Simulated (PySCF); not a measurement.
**C3H7Ge− (SMILES C=C[CH2][GeH2-]): levels of theory compared**

Wanted: a comparison of 6 runs (HF/3-21G, B3LYP/6-31G*, PBE/6-31G**, PBE0/def2-SVP, PBE/aug-cc-pVDZ) of C3H7Ge−. Input form: a Python script.

Program for the calculation: PySCF 2.14.0.

## (1) The system as given

C3H7Ge−: 11 atoms, total charge -1, spin state singlet. SMILES: `C=C[CH2][GeH2-]`. Geometry: a GFN2-xTB relaxation, a rough one for these elements and not checked as a minimum. This is one conformer, not always the lowest.

Bond lengths: C1–C2 1.335 Å, C2–C3 1.445 Å, C3–Ge4 2.134 Å, C1–H5 1.079 Å, C1–H6 1.082 Å, C2–H7 1.091 Å, C3–H8 1.087 Å, C3–H9 1.093 Å, Ge4–H10 1.684 Å, Ge4–H11 1.708 Å. Some angles: C1–C2–C3 126.9°, C2–C3–Ge4 110.3°, C1–C2–H7 117.7°, C3–C2–H7 115.3°, C2–C1–H5 121.3°, C2–C1–H6 122.5°, C2–C3–H8 112.7°, C2–C3–H9 111.8°, Ge4–C3–H8 108.3°, Ge4–C3–H9 103.7°.

## (2) Energy and gradient at HF/3-21G (run 1)

The input, mol.xyz:

```xyz
11

C     -0.604300     1.719620     0.483380
C      0.102300     0.642240     0.831110
C     -0.087090    -0.709600     0.356220
Ge     1.368700    -1.182990    -1.130610
H     -1.452500     1.643810    -0.180040
H     -0.345920     2.716140     0.815580
H      0.956940     0.788750     1.493290
H     -1.073600    -0.870990    -0.069760
H      0.098210    -1.445020     1.143130
H      0.404680    -0.595580    -2.379780
H      0.632590    -2.706390    -1.362510
```

The input, run.py:

```python
# C=C[CH2][GeH2-]
import pyscf.grad
from pyscf import gto

mol = gto.M(
    atom='mol.xyz',
    charge=-1,
    max_memory=1860,
    basis='3-21g',
    verbose=4,
)

mf = mol.RHF()
mf.conv_tol = 1e-10
mf.kernel()
if not mf.converged:
    mf = mf.newton().run(mf.mo_coeff, mf.mo_occ)

e_tot = mf.e_tot
print('E(%s) = %.9f' % ('HF', e_tot))
grad = mf.Gradients().kernel()
mf.analyze()
```

Command:

```
$ OMP_NUM_THREADS=1 python run.py
```

The program printed:

```text
PySCF version 2.14.0

[... 83 lines left out ...]
One-electron Energy =                -3502.765083531104210
[... 7 lines left out ...]
MO #3   energy= -45.6661070924985  occ= 2
[... 5 lines left out ...]
MO #9   energy= -6.87984616914762  occ= 2
[... 5 lines left out ...]
MO #15  energy= -1.27862477183933  occ= 2
[... 5 lines left out ...]
MO #21  energy= -0.482797217177525 occ= 2
[... 5 lines left out ...]
MO #27  energy= -0.184903940615076 occ= 2
[... 5 lines left out ...]
MO #33  energy= 0.438668188619195  occ= 0
[... 5 lines left out ...]
MO #39  energy= 0.660880113088782  occ= 0
[... 5 lines left out ...]
MO #45  energy= 1.06560901499972   occ= 0
[... 5 lines left out ...]
MO #51  energy= 1.31885470676498   occ= 0
[... 5 lines left out ...]
MO #57  energy= 1.56905433356712   occ= 0
[... 5 lines left out ...]
MO #63  energy= 2.35943272949243   occ= 0
[... 42 lines left out ...]
pop of  3 Ge 4pz          0.63755
pop of  3 Ge 5px          0.01668
pop of  3 Ge 5py          0.00205
pop of  3 Ge 5pz          0.00208
pop of  3 Ge 3dxy         1.99803
pop of  3 Ge 3dyz         1.99889
pop of  3 Ge 3dz^2        1.99843
pop of  3 Ge 3dxz         1.99630
pop of  3 Ge 3dx2-y2      1.99866
pop of  4 H 1s            0.91868
pop of  4 H 2s            0.00861
pop of  5 H 1s            0.93014
pop of  5 H 2s            0.00791
pop of  6 H 1s            0.91813
pop of  6 H 2s            0.00935
pop of  7 H 1s            0.91796
pop of  7 H 2s            0.00788
pop of  8 H 1s            0.92911
pop of  8 H 2s            0.00725
pop of  9 H 1s            1.21205
pop of  9 H 2s            0.00359
pop of  10 H 1s           1.22734
pop of  10 H 2s           0.00466
 ** Mulliken atomic charges  **
charge of    0C =     -0.32498
charge of    1C =     -0.01896
charge of    2C =     -0.39700
charge of    3Ge =     -0.15641
charge of    4H =      0.07271
charge of    5H =      0.06195
charge of    6H =      0.07252
charge of    7H =      0.07416
charge of    8H =      0.06364
charge of    9H =     -0.21563
charge of   10H =     -0.23200

WARN: System has nonzero charge -1; the dipole moment is origin-dependent.
Location of origin: [0. 0. 0.]

Dipole moment(X, Y, Z, Debye): -4.25160,  4.08527,  4.79772
```

Wall time 4.5 s (1 thread of Intel Xeon at 2.70GHz, shared host); peak memory 0.14 GiB.

## (3) Energy and gradient at B3LYP/6-31G(d) (spherical functions) (run 2)

The input, input.xyz:

```xyz
11
C3H7Ge
C     -0.604300     1.719620     0.483380
C      0.102300     0.642240     0.831110
C     -0.087090    -0.709600     0.356220
Ge     1.368700    -1.182990    -1.130610
H     -1.452500     1.643810    -0.180040
H     -0.345920     2.716140     0.815580
H      0.956940     0.788750     1.493290
H     -1.073600    -0.870990    -0.069760
H      0.098210    -1.445020     1.143130
H      0.404680    -0.595580    -2.379780
H      0.632590    -2.706390    -1.362510
```

The input, calc.py:

```python
# C=C[CH2][GeH2-]
import pyscf.grad
from pyscf import gto, dft

system = gto.Mole()
system.atom = 'input.xyz'
system.basis = '6-31g*'
system.charge = -1
system.max_memory = 1860
system.spin = 0
system.verbose = 4
system.build()

mf = dft.RKS(system)
mf.xc = 'b3lyp'
mf.grids.level = 5
mf.conv_tol = 1e-10
mf.kernel()
if not mf.converged:
    mf = mf.newton().run(mf.mo_coeff, mf.mo_occ)

energy = mf.e_tot
print('Final energy', energy)
grad = mf.Gradients().kernel()
dip = mf.dip_moment()
pop, q = mf.mulliken_pop()
```

Command:

```
$ OMP_NUM_THREADS=1 python calc.py
```

The program printed:

```text
PySCF version 2.14.0

[... 81 lines left out ...]
converged SCF energy = -2195.26829931108
Final energy -2195.268299311078
[... 13 lines left out ...]
WARN: System has nonzero charge -1; the dipole moment is origin-dependent.
[... 2 lines left out ...]
Dipole moment(X, Y, Z, Debye): -4.56767,  3.84054,  4.69972
[... 61 lines left out ...]
pop of  3 Ge 3dyz         1.36854
pop of  3 Ge 3dz^2        1.36906
pop of  3 Ge 3dxz         1.37165
pop of  3 Ge 3dx2-y2      1.37001
pop of  3 Ge 4dxy         0.58658
pop of  3 Ge 4dyz         0.58802
pop of  3 Ge 4dz^2        0.58757
pop of  3 Ge 4dxz         0.58597
pop of  3 Ge 4dx2-y2      0.58696
pop of  3 Ge 5dxy         0.06354
pop of  3 Ge 5dyz         0.05434
pop of  3 Ge 5dz^2        0.05712
pop of  3 Ge 5dxz         0.07564
pop of  3 Ge 5dx2-y2      0.05733
pop of  4 H 1s            0.53446
pop of  4 H 2s            0.37617
pop of  5 H 1s            0.53634
pop of  5 H 2s            0.39465
pop of  6 H 1s            0.53916
pop of  6 H 2s            0.38140
pop of  7 H 1s            0.53193
pop of  7 H 2s            0.36120
pop of  8 H 1s            0.53174
pop of  8 H 2s            0.38110
pop of  9 H 1s            0.46964
pop of  9 H 2s            0.63754
pop of  10 H 1s           0.46575
pop of  10 H 2s           0.65833
 ** Mulliken atomic charges  **
charge of    0C =     -0.37228
charge of    1C =     -0.00389
charge of    2C =     -0.38059
charge of    3Ge =     -0.44383
charge of    4H =      0.08937
charge of    5H =      0.06901
charge of    6H =      0.07944
charge of    7H =      0.10687
charge of    8H =      0.08716
charge of    9H =     -0.10718
charge of   10H =     -0.12408
```

Wall time 50 s (1 thread of Intel Xeon at 2.70GHz, shared host); peak memory 0.86 GiB.

Runs 3 to 5 aren't shown in full; the table further down has their settings and results.

## (4) Energy and gradient at PBE/aug-cc-pVDZ (run 6)

The input, input.py:

```python
import pyscf.grad
from pyscf import gto, dft

mol = gto.M(
    atom='''
C   -0.604300   1.719620   0.483380
C    0.102300   0.642240   0.831110
C   -0.087090  -0.709600   0.356220
Ge   1.368700  -1.182990  -1.130610
H   -1.452500   1.643810  -0.180040
H   -0.345920   2.716140   0.815580
H    0.956940   0.788750   1.493290
H   -1.073600  -0.870990  -0.069760
H    0.098210  -1.445020   1.143130
H    0.404680  -0.595580  -2.379780
H    0.632590  -2.706390  -1.362510
''',
    verbose=4,
    basis='aug-cc-pvdz',
    max_memory=1860,
    charge=-1,
)

mf = dft.RKS(mol, xc='pbe')
mf.grids.level = 5
mf.conv_tol = 1e-10
mf.kernel()
if not mf.converged:
    mf = mf.newton().run(mf.mo_coeff, mf.mo_occ)

e_tot = mf.e_tot
print(f'total energy: {e_tot:.8f} hartree')
grad = mf.Gradients().kernel()
mf.analyze()
```

Command:

```
$ OMP_NUM_THREADS=1 python input.py
```

The program printed:

```text
PySCF version 2.14.0

[... 111 lines left out ...]
MO #3   energy= -43.5946045956579  occ= 2
[... 14 lines left out ...]
MO #18  energy= -0.561282298155002 occ= 2
[... 14 lines left out ...]
MO #33  energy= 0.111850878101249  occ= 0
[... 14 lines left out ...]
MO #48  energy= 0.221545833237846  occ= 0
[... 14 lines left out ...]
MO #63  energy= 0.377199992598474  occ= 0
[... 14 lines left out ...]
MO #78  energy= 0.523193783215024  occ= 0
[... 14 lines left out ...]
MO #93  energy= 0.679676603606955  occ= 0
[... 14 lines left out ...]
MO #108 energy= 0.883911805330182  occ= 0
[... 14 lines left out ...]
MO #123 energy= 1.33537762952519   occ= 0
[... 14 lines left out ...]
MO #138 energy= 1.80599704189681   occ= 0
[... 14 lines left out ...]
MO #153 energy= 2.11503578477364   occ= 0
[... 14 lines left out ...]
MO #168 energy= 3.30453899925968   occ= 0
[... 147 lines left out ...]
pop of  8 H 2py           0.00070
pop of  8 H 2pz           0.00084
pop of  8 H 3px           0.00028
pop of  8 H 3py           0.00045
pop of  8 H 3pz           0.00038
pop of  9 H 1s            1.12196
pop of  9 H 2s            0.00254
pop of  9 H 3s            0.00085
pop of  9 H 2px           0.00106
pop of  9 H 2py           0.00023
pop of  9 H 2pz           0.00066
pop of  9 H 3px           0.00099
pop of  9 H 3py           0.00026
pop of  9 H 3pz           0.00129
pop of  10 H 1s           1.13569
pop of  10 H 2s           0.00355
pop of  10 H 3s           0.00066
pop of  10 H 2px          0.00097
pop of  10 H 2py          0.00087
pop of  10 H 2pz          0.00019
pop of  10 H 3px          0.00074
pop of  10 H 3py          0.00182
pop of  10 H 3pz          0.00012
 ** Mulliken atomic charges  **
charge of    0C =     -0.36363
charge of    1C =     -0.07018
charge of    2C =     -0.36051
charge of    3Ge =     -0.37755
charge of    4H =      0.09119
charge of    5H =      0.08350
charge of    6H =      0.08456
charge of    7H =      0.09518
charge of    8H =      0.09187
charge of    9H =     -0.12984
charge of   10H =     -0.14459

WARN: System has nonzero charge -1; the dipole moment is origin-dependent.
Location of origin: [0. 0. 0.]

Dipole moment(X, Y, Z, Debye): -4.09157,  3.76336,  4.55637
```

Wall time 2.2 min (1 thread of Intel Xeon at 2.70GHz, shared host); peak memory 2.2 GiB.

## (5) All runs side by side

| run | level | integration grid | Cartesian functions | energy (Eh) | HOMO energy (eV) | LUMO energy (eV) | HOMO–LUMO gap (eV) | wall time |
| --- | --- | --- | --- | --- | --- | --- | --- | --- |
| 1 | HF/3-21G | – | no | -2182.307551 | -2.19 | 9.01 | 11.20 | 4.5 s |
| 2 | B3LYP/6-31G* (spherical functions) | 5 | no | -2195.268299 | -0.02 | 5.01 | 5.02 | 50 s |
| 3 | B3LYP/6-31G* (Cartesian functions) | 5 | yes | -2195.275834 | -0.02 | 4.99 | 5.02 | 49 s |
| 4 | PBE/6-31G** (spherical functions) | 5 | no | -2194.738973 | 0.73 | 4.21 | 3.48 | 57 s |
| 5 | PBE0/def2-SVP | 5 | no | -2194.748324 | -0.26 | 4.92 | 5.18 | 52 s |
| 6 | PBE/aug-cc-pVDZ | 5 | no | -2195.011551 | 0.19 | 2.48 | 2.28 | 2.2 min |

## (6) Summary of results

| quantity | value |
| --- | --- |
| run 6: total energy | -2195.01155 Eh |
| run 6: HOMO energy | 0.19 eV |
| run 6: LUMO energy | 2.48 eV |
| run 6: HOMO–LUMO gap (to an unbound level, set by the basis) | 2.28 eV |
| run 6: largest force on an atom | 1.010 eV/Å |

**Reading.** The HOMO–LUMO gap runs from 2.28 eV (PBE/aug-cc-pVDZ) to 11.20 eV (HF/3-21G). The two ends differ in method and basis. The empty levels of an anion lie above zero and hang on the basis. Totals of different functionals can't be ranked against each other. In runs 4, 6 the HOMO lies above zero, so the outermost electron may be held by the basis alone. All runs together took 5.7 min, the longest 2.2 min.
